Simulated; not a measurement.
# InAs (F-43m): supercell folding check from a Python script

Aim: a supercell folding check, for InAs (F-43m), run from a script.

The COD entry's cell or inner coordinates are ideal or old and differ from later refinements, so a difference from it is no clean test against experiment.

All numbers are computed with an electronic-structure code, driven from Python. Level of theory: DFT PBE, plane waves, PAW.

## (1) Starting point

The structure is cubic, space group F-43m (No. 216). The conventional cell has a = 6.036 Å, b = 6.036 Å, c = 6.036 Å, α = 90.00°, β = 90.00°, γ = 90.00°. In (site symmetry -43m) is surrounded by 4 As at 2.61 Å. Around As (site symmetry -43m) lie 4 In at 2.61 Å.

inas.extxyz, read by the script:

```xyz
2
Lattice="0.0 3.018 3.018 3.018 0.0 3.018 3.018 3.018 0.0" Properties=species:S:1:pos:R:3 pbc="T T T"
In    0.00000000    0.00000000    0.00000000
As    1.50900000    1.50900000    1.50900000
```

## (2) The script

File run_fold.py:

```python
# -*- coding: utf-8 -*-
"""Band folding check for InAs."""

import warnings

import dft as az


def main():
    warnings.simplefilter("ignore", az.DeckWarning)

    inas = az.Crystal.from_extxyz("inas.extxyz")

    # the mesh shrinks as the cell grows, so that all cells sample the same points
    mesh = (4, 4, 4)
    rows = []
    for repeats in [(1, 1, 1), (1, 1, 2)]:
        model = (
            inas.supercell(*repeats).calculation()
            .functional("pbe")
            .occupations(az.OccupationsMethod.FERMI_DIRAC, width=0.05)
            .kpoints(*(k // n for k, n in zip(mesh, repeats)))
        )
        data = model.run().report
        n = len(data["lattice"]["sites"])
        rows.append((repeats, n, data["free_energy_ev"] / n, data["fermi_energy_ev"], data["n_kpoints"], data["n_symmetry_ops"]))
    print("       repeats           atoms       F/atom eV  Fermi level eV        k-points  symmetry operations")
    for row in rows:
        print(f"{str(row[0]):>14s}  {row[1]:14d}  {row[2]:14.5f}  {row[3]:14.4f}  {row[4]:14d}  {row[5]:19d}")


if __name__ == "__main__":
    main()
```

## (3) The calls as engine input

The package turns the script's settings into the engine's input (first run):

```yaml
crystal:
  lattice:
    - [0.0, 3.018, 3.018]
    - [3.018, 0.0, 3.018]
    - [3.018, 3.018, 0.0]
  atoms:
    - { symbol: In, position: [0.0, 0.0, 0.0] }
    - { symbol: As, position: [0.25, 0.25, 0.25] }
kpoints:
  mp_grid:
    grid: [4, 4, 4]
hamiltonian:
  xc: pbe
scf:
  occupations:
    method: fermi_dirac
    width: 0.05
```

## (4) Running it

Started as:

```sh
python run_fold.py
```

The log of the run:

```text
       repeats           atoms       F/atom eV  Fermi level eV        k-points  symmetry operations
     (1, 1, 1)               2     -5227.14016          7.9963               8                   24
     (1, 1, 2)               4     -5227.14016          7.9963               8                   12
```

It took 3.3 s on 1 thread of Arm Neoverse V1, shared host; peak memory 0.38 GiB.

## (5) Inputs of later runs

The engine's inputs for the other runs:

Run 2, against run 1:

```diff
@@ -8,0 +9 @@
+  supercell: [1, 1, 2]
@@ -11 +12 @@
-    grid: [4, 4, 4]
+    grid: [4, 4, 2]
```

## (6) What the script built

Run 2 starts from these 4 atoms:

```xyz
4
Lattice="0.000 3.018 3.018 3.018 0.000 3.018 6.036 6.036 0.000" Properties=species:S:1:pos:R:3 pbc="T T T"
In    0.000    0.000    0.000
As    1.509    1.509    1.509
In    3.018    3.018    0.000
As    4.527    4.527    1.509
```

## (7) The engine's runs

From the records of these 2 runs:

```
run          system     k mesh  energy from run 2 (meV/atom)  SCF cycles  CPU time (s)
  1  InAs (2 atoms)  [4, 4, 4]                          0.00           6           0.8
  2  InAs (4 atoms)  [4, 4, 2]                          0.00           6           1.9
```

Energies are free energies F = E - TS of the smeared occupations. 

## (8) Summary of results

```
                   quantity      value
              runs compared          2
largest difference per atom  0.000 meV
```

What this shows: Cells and meshes that sample the same points give the same energy per atom. What to keep in mind:
- The gap on the mesh is very small: a semilocal functional closes or nearly closes the gap of many narrow semiconductors.
- Of the deposited cell: the entry's cell lengths or inner coordinates differ somewhat from later room-temperature determinations.
- The count of operations in a supercell holds its pure translations too, and an uneven repeat can lower the point group.
